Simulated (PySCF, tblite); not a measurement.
# C3H8F2SeSi: geometry, infrared bands and NMR shifts

Wanted: the infrared bands and NMR shifts of C3H8F2SeSi (`C[Se]C[SiH2]C(F)F`), by calculation.

Computed with tblite 0.8.0 and PySCF 2.14.0, with density-fitted response routines of our own, on a single molecule in the gas phase. Atoms count from 0, in the outputs and in this text.

**1. The starting structure**

15 atoms, charge 0, multiplicity 1; geometry from: force field or distance geometry start.

Bonds of the start (Å): C0–Se1 1.94, Se1–C2 1.91, C2–Si3 1.87, Si3–C4 1.88, C4–F5 1.37, C4–F6 1.38, C0–H7 1.11, C0–H8 1.11, C0–H9 1.11, C2–H10 1.13, C2–H11 1.10, Si3–H12 1.48, Si3–H13 1.46, C4–H14 1.12.

**2. Relaxing the molecule with GFN2-xTB**

Job settings and geometry (Å):

```
{"job": {"kind": "relax", "xc": "GFN2-xTB", "basis": "xTB"}, "charge": 0, "multiplicity": 1}
C      3.079900    -0.148000     0.143600
Se     1.800400    -0.366100    -1.294900
C      0.101900     0.448300    -0.968900
Si    -1.127600    -0.687000    -0.138100
C     -2.621800     0.366500     0.280900
F     -3.426800    -0.212300     1.229300
F     -3.302200     0.550800    -0.908100
H      3.495100     0.883400     0.219700
H      2.703400    -0.472000     1.139000
H      3.937800    -0.817000    -0.067300
H     -0.368800     0.727200    -1.956900
H      0.124200     1.372700    -0.377700
H     -0.605900    -1.259300     1.119400
H     -1.584600    -1.735000    -1.047700
H     -2.209600     1.355800     0.594500
```

Command:

```sh
OMP_NUM_THREADS=1 python probes_run.py task.json out
```

One launch serves the whole session: the jobs run in the order shown.

What it wrote:

```text
step      E/eV     max force
  0    -675.49667    2.030
  1    -675.69258    1.001
  2    -675.80695    0.626
  3    -675.85001    0.556
  4    -675.88404    0.543
  5    -675.90089    0.422
  6    -675.91873    0.285
  7    -675.93072    0.306
  8    -675.94477    0.373
  9    -675.96085    0.376
 10    -675.97841    0.304
 11    -675.99254    0.265
 12    -676.00212    0.250
 13    -676.01011    0.288
 14    -676.01829    0.219
 15    -676.02627    0.235
 16    -676.03318    0.193
 17    -676.03891    0.207
 18    -676.04438    0.200
 19    -676.05043    0.196
 20    -676.05629    0.180
 21    -676.06059    0.148
 22    -676.06335    0.114
 23    -676.06562    0.148
 24    -676.06825    0.154
 25    -676.07108    0.147
 26    -676.07337    0.142
 27    -676.07469    0.085
 28    -676.07550    0.085
 29    -676.07631    0.088
 30    -676.07726    0.132
 31    -676.07841    0.137
 32    -676.07964    0.105
 33    -676.08069    0.090
 34    -676.08140    0.054
 35    -676.08187    0.060
 36    -676.08229    0.055
 37    -676.08272    0.063
 38    -676.08312    0.047
 39    -676.08345    0.053
 40    -676.08375    0.044
 41    -676.08406    0.053
 42    -676.08441    0.051
 43    -676.08483    0.064
 44    -676.08535    0.070
 45    -676.08605    0.064
 46    -676.08709    0.084
 47    -676.08873    0.100
 48    -676.09144    0.159
 49    -676.09518    0.205
 50    -676.09827    0.147
 51    -676.10078    0.128
 52    -676.10221    0.082
 53    -676.10303    0.084
 54    -676.10354    0.052
 55    -676.10397    0.048
 56    -676.10430    0.046
 57    -676.10466    0.046
 58    -676.10495    0.041
 59    -676.10511    0.030
 60    -676.10522    0.024
 61    -676.10536    0.030
 62    -676.10551    0.026
 63    -676.10564    0.032
 64    -676.10573    0.033
 65    -676.10584    0.031
 66    -676.10601    0.027
 67    -676.10622    0.036
 68    -676.10641    0.031
 69    -676.10652    0.025
 70    -676.10658    0.025
 71    -676.10665    0.020
 72    -676.10673    0.027
 73    -676.10681    0.024
 74    -676.10688    0.017
 75    -676.10692    0.016
 76    -676.10696    0.017
 77    -676.10702    0.021
 78    -676.10712    0.027
 79    -676.10725    0.034
 80    -676.10737    0.028
 81    -676.10746    0.030
 82    -676.10756    0.030
 83    -676.10767    0.031
 84    -676.10779    0.032
 85    -676.10787    0.018
 86    -676.10790    0.016
 87    -676.10793    0.017
 88    -676.10797    0.019
 89    -676.10802    0.019
 90    -676.10806    0.015
 91    -676.10807    0.012
 92    -676.10808    0.009
```

Along the way: (not every step is listed)

| step | energy from step 0 (eV) | largest force (eV/Å) |
| --- | --- | --- |
| 0 | 0.0000 | 2.0303 |
| 1 | -0.1959 | 1.0008 |
| 2 | -0.3103 | 0.6258 |
| 3 | -0.3533 | 0.5556 |
| 4 | -0.3874 | 0.5426 |
| 5 | -0.4042 | 0.4216 |
| 6 | -0.4221 | 0.2854 |
| 7 | -0.4340 | 0.3063 |
| 8 | -0.4481 | 0.3729 |
| 15 | -0.5296 | 0.2349 |
| 22 | -0.5667 | 0.1138 |
| 29 | -0.5796 | 0.0884 |
| 36 | -0.5856 | 0.0546 |
| 43 | -0.5882 | 0.0644 |
| 50 | -0.6016 | 0.1473 |
| 57 | -0.6080 | 0.0461 |
| 64 | -0.6091 | 0.0333 |
| 71 | -0.6100 | 0.0200 |
| 78 | -0.6105 | 0.0272 |
| 85 | -0.6112 | 0.0181 |
| 87 | -0.6113 | 0.0173 |
| 88 | -0.6113 | 0.0191 |
| 89 | -0.6114 | 0.0192 |
| 90 | -0.6114 | 0.0153 |
| 91 | -0.6114 | 0.0121 |
| 92 | -0.6114 | 0.0088 |

Close pairs (by a distance rule), those that changed most:

| bond | before (Å) | after (Å) | change (Å) |
| --- | --- | --- | --- |
| Si3–C4 | 1.876 | 1.937 | +0.062 |
| Se1–C2 | 1.912 | 1.971 | +0.059 |
| C2–H10 | 1.129 | 1.091 | -0.039 |
| C2–Si3 | 1.868 | 1.899 | +0.031 |
| C0–H7 | 1.114 | 1.087 | -0.027 |
| C0–H8 | 1.112 | 1.086 | -0.026 |
| C0–H9 | 1.108 | 1.087 | -0.021 |
| C4–F6 | 1.382 | 1.363 | -0.019 |

The end geometry stands in the next job.

**3. Vibrational analysis with GFN2-xTB**

Job settings and geometry (Å):

```
{"job": {"kind": "ir", "xc": "GFN2-xTB", "basis": "xTB"}, "charge": 0, "multiplicity": 1}
C      2.760285    -0.251333     0.159673
Se     1.908076    -0.377205    -1.588966
C      0.203191     0.499406    -1.131240
Si    -0.891228    -0.627295    -0.063443
C     -2.490112     0.389794     0.338872
F     -3.351936    -0.375875     1.063099
F     -3.146965     0.714280    -0.810406
H      2.815167     0.793453     0.456137
H      2.195475    -0.828627     0.886371
H      3.762215    -0.659980     0.058365
H     -0.271654     0.714091    -2.089282
H      0.453305     1.450782    -0.659474
H     -0.297974    -0.935644     1.241674
H     -1.298671    -1.823330    -0.793860
H     -2.353588     1.325472     0.899257
```

What it wrote:

```text
mode    cm-1     km/mol
  1      20.0      0.29
  2      32.4      2.94
  3      64.3      5.61
  4      79.5      2.12
  5     128.4      0.62
  6     150.3      0.31
  7     202.7      0.49
  8     233.6      2.53
  9     288.9     19.45
 10     433.4     45.31
 11     483.5      2.60
 12     557.0     21.02
 13     573.4      4.92
 14     580.6     38.58
 15     662.6      5.20
 16     692.6     75.67
 17     708.6    174.09
 18     743.4    169.37
 19     759.2    182.55
 20     871.2     32.59
 21     881.4      8.20
 22    1001.3    138.05
 23    1019.6     12.63
 24    1077.6     78.99
 25    1121.0      4.17
 26    1233.8     23.23
 27    1276.8      3.95
 28    1285.0      7.47
 29    1395.6      7.12
 30    1432.1      8.04
 31    1434.3      6.56
 32    2249.9    234.34
 33    2312.6    193.83
 34    2887.2     42.04
 35    2953.5     11.95
 36    2973.6      5.65
 37    3004.3      7.50
 38    3018.6     15.49
 39    3031.6      6.61
```

Which atoms move in the most intense modes:

| cm⁻¹ | km/mol | atoms |
| --- | --- | --- |
| 693 | 75.7 | C2 28 %, H11 28 %, H10 21 %, H13 11 % |
| 709 | 174.1 | H12 51 %, H13 28 %, C2 12 % |
| 743 | 169.4 | H12 50 %, H13 41 % |
| 759 | 182.6 | C2 42 %, Si3 35 % |
| 1001 | 138.1 | C4 62 %, F6 18 %, F5 16 % |
| 1078 | 79.0 | C4 53 %, F5 19 %, F6 17 % |
| 2250 | 234.3 | H12 97 % |
| 2313 | 193.8 | H13 97 % |

**4. Shielding tensors: PBE0/pcSseg-1**

Settings changed since step 3:

```diff
@@ -1,2 +1,2 @@
-{"job": {"kind": "ir", "xc": "GFN2-xTB", "basis": "xTB"}, "charge": 0, "multiplicity": 1}
+{"job": {"kind": "nmr", "xc": "PBE0", "basis": "pcSseg-1"}, "charge": 0, "multiplicity": 1}
 C      2.760285    -0.251333     0.159673
```

Level: GIAO PBE0/pcSseg-1 NMR shielding, non-relativistic, gas phase.

What it wrote:

```text
coarse grid: 59664 points
cycle   1  E = -3008.7303436726  dE = -5.134e-01  |g| = 9.275e-01  |ddm| = 3.510e+00
cycle   2  E = -3008.6666948529  dE =  6.365e-02  |g| = 1.020e+00  |ddm| = 8.711e-01
cycle   3  E = -3008.8102305067  dE = -1.435e-01  |g| = 1.829e-01  |ddm| = 5.846e-01
cycle   4  E = -3008.8152277289  dE = -4.997e-03  |g| = 3.426e-02  |ddm| = 9.775e-02
cycle   5  E = -3008.8153236292  dE = -9.590e-05  |g| = 7.789e-03  |ddm| = 2.160e-02
cycle   6  E = -3008.8153358772  dE = -1.225e-05  |g| = 2.350e-03  |ddm| = 1.059e-02
cycle   7  E = -3008.8153374093  dE = -1.532e-06  |g| = 4.562e-04  |ddm| = 2.737e-03
final grid: 124808 points
cycle   8  E = -3008.8153542750  dE = -1.022e-07  |g| = 4.962e-04  |ddm| = 2.083e-03
cycle   9  E = -3008.8153542323  dE =  4.267e-08  |g| = 6.501e-04  |ddm| = 1.011e-03
cycle  10  E = -3008.8153543319  dE = -9.956e-08  |g| = 7.610e-05  |ddm| = 5.627e-04
cycle  11  E = -3008.8153543330  dE = -1.114e-09  |g| = 1.001e-05  |ddm| = 7.748e-05
cycle  12  E = -3008.8153543330  dE = -7.276e-12  |g| = 3.888e-06  |ddm| = 1.207e-05
converged SCF energy = -3008.8153543330

GIAO shielding tensors (ppm)
atom      isotropic    diamagn.    paramagn.     s11        s22        s33       span
  0 C      171.107     248.065     -76.958    151.576    173.558    188.188     36.612
  1 Se    1747.683    2997.210   -1249.528   1450.403   1579.682   2212.963    762.560
  2 C      178.300     253.168     -74.868    157.401    181.785    195.715     38.314
  3 Si     403.495     879.483    -475.988    373.529    403.896    433.060     59.532
  4 C       60.336     250.758    -190.422     38.584     66.881     75.543     36.959
  5 F      322.542     470.432    -147.890    190.854    321.935    454.837    263.983
  6 F      324.735     471.963    -147.228    197.687    322.102    454.415    256.728
  7 H       29.777      29.651       0.126     24.127     26.985     38.219     14.093
  8 H       29.305      30.395      -1.090     22.669     28.358     36.888     14.219
  9 H       29.996      27.847       2.149     24.196     26.386     39.407     15.211
 10 H       30.088      30.399      -0.311     22.847     28.730     38.686     15.839
 11 H       30.052      32.138      -2.086     23.180     29.432     37.543     14.362
 12 H       27.516      29.820      -2.304     22.860     28.233     31.454      8.595
 13 H       27.571      28.556      -0.985     23.723     26.638     32.353      8.631
 14 H       25.433      29.627      -4.194     23.658     25.204     27.437      3.779
```

It took 55 s on 1 thread of Arm Neoverse N1, shared host; peak memory 0.79 GiB.

The references, computed at this level on geometries of the same kind, shield at (ppm): ¹H TMS 31.72, ¹³C TMS 186.9, ²⁹Si TMS 349.2, ¹⁹F CFCl3 170.9, ⁷⁷Se Me2Se 1758. Their shielding less the atom's gives the shift. The references are single molecules in the gas phase, so shifts against H2O, NH3, PH3, H3PO4 or CFCl3 are not on the usual liquid scales and can be off by tens of ppm. Atoms listed in one row are averaged.

| atoms | environment | σ (ppm) | δ (ppm) |
| --- | --- | --- | --- |
| C4 | sp3 CH bonded to 2 F and Si | 60.3 | 126.6 |
| C0 | methyl carbon bonded to Se | 171.1 | 15.8 |
| C2 | sp3 CH2 bonded to Se and Si | 178.3 | 8.6 |
| H14 | hydrogen on an sp3 CH bonded to 2 F and Si | 25.43 | 6.28 |
| H12, H13 | hydrogen on a silicon bonded to 2 C | 27.54 | 4.17 |
| H7, H8, H9 | hydrogen on a methyl carbon bonded to Se | 29.69 | 2.02 |
| H10, H11 | hydrogen on an sp3 CH2 bonded to Se and Si | 30.07 | 1.65 |
| Se1 | selenium bonded to 2 C | 1748 | 11 |
| Si3 | silicon bonded to 2 C, 2 H | 403.5 | -54.3 |
| F5, F6 | fluorine of a CF2 group | 323.6 | -152.7 |

The run also stored atomic charges by several schemes (e):

| atoms | Mulliken | IAO | Hirshfeld | ESP fit |
| --- | --- | --- | --- | --- |
| C0 | -0.34 | -0.54 | -0.14 | -0.66 |
| Se1 | -0.13 | 0.15 | 0.04 | -0.05 |
| C2 | -0.59 | -0.66 | -0.18 | -0.57 |
| Si3 | 0.66 | 0.75 | 0.32 | 0.44 |
| C4 | 0.25 | 0.18 | 0.06 | 0.23 |
| F5, F6 | -0.31 | -0.31 | -0.12 | -0.22 |

Mayer bond orders: C0–Se1 1.02, Se1–C2 1.00, C2–Si3 0.88, Si3–C4 0.84, C4–F5 0.91, C4–F6 0.90.

**5. Outcome**

```
                                                                 quantity                       value
                                strongest single infrared mode (GFN2-xTB)       2250 cm⁻¹, 234 km/mol
                                             zero-point energy (GFN2-xTB)               62.7 kcal/mol
                                   ¹³C shifts against TMS (PBE0/pcSseg-1)        126.6, 15.8, 8.6 ppm
   ¹H shifts against TMS (PBE0/pcSseg-1, means over atoms taken as alike)  6.28, 4.17, 2.02, 1.65 ppm
                                ⁷⁷Se shifts against Me2Se (PBE0/pcSseg-1)                      11 ppm
                                  ²⁹Si shifts against TMS (PBE0/pcSseg-1)                   -54.3 ppm
¹⁹F shifts against CFCl3 (PBE0/pcSseg-1, means over atoms taken as alike)                  -152.7 ppm
```

**Reading.** Relaxing lowered the energy by 0.611 eV in 92 steps; the close pair that moved most is Si3–C4, from 1.876 to 1.937 Å. No mode is imaginary among the 39: a minimum at this level. The strongest single mode, at 2250 cm⁻¹, moves mainly H12. GFN2-xTB is a fitted tight-binding method: band positions and strengths are rough. Its intensities can rank the bands wrongly. The most deshielded hydrogen is H14 (hydrogen on an sp3 CH bonded to 2 F and Si), at 6.28 ppm: its carbon carries F, hence the downfield position. At PBE0/pcSseg-1: The widest tensor belongs to Se1: span 763 ppm, with a paramagnetic part of -1250 ppm. Spin-orbit coupling is left out, which matters for shieldings and couplings at and beside the heavy atoms.
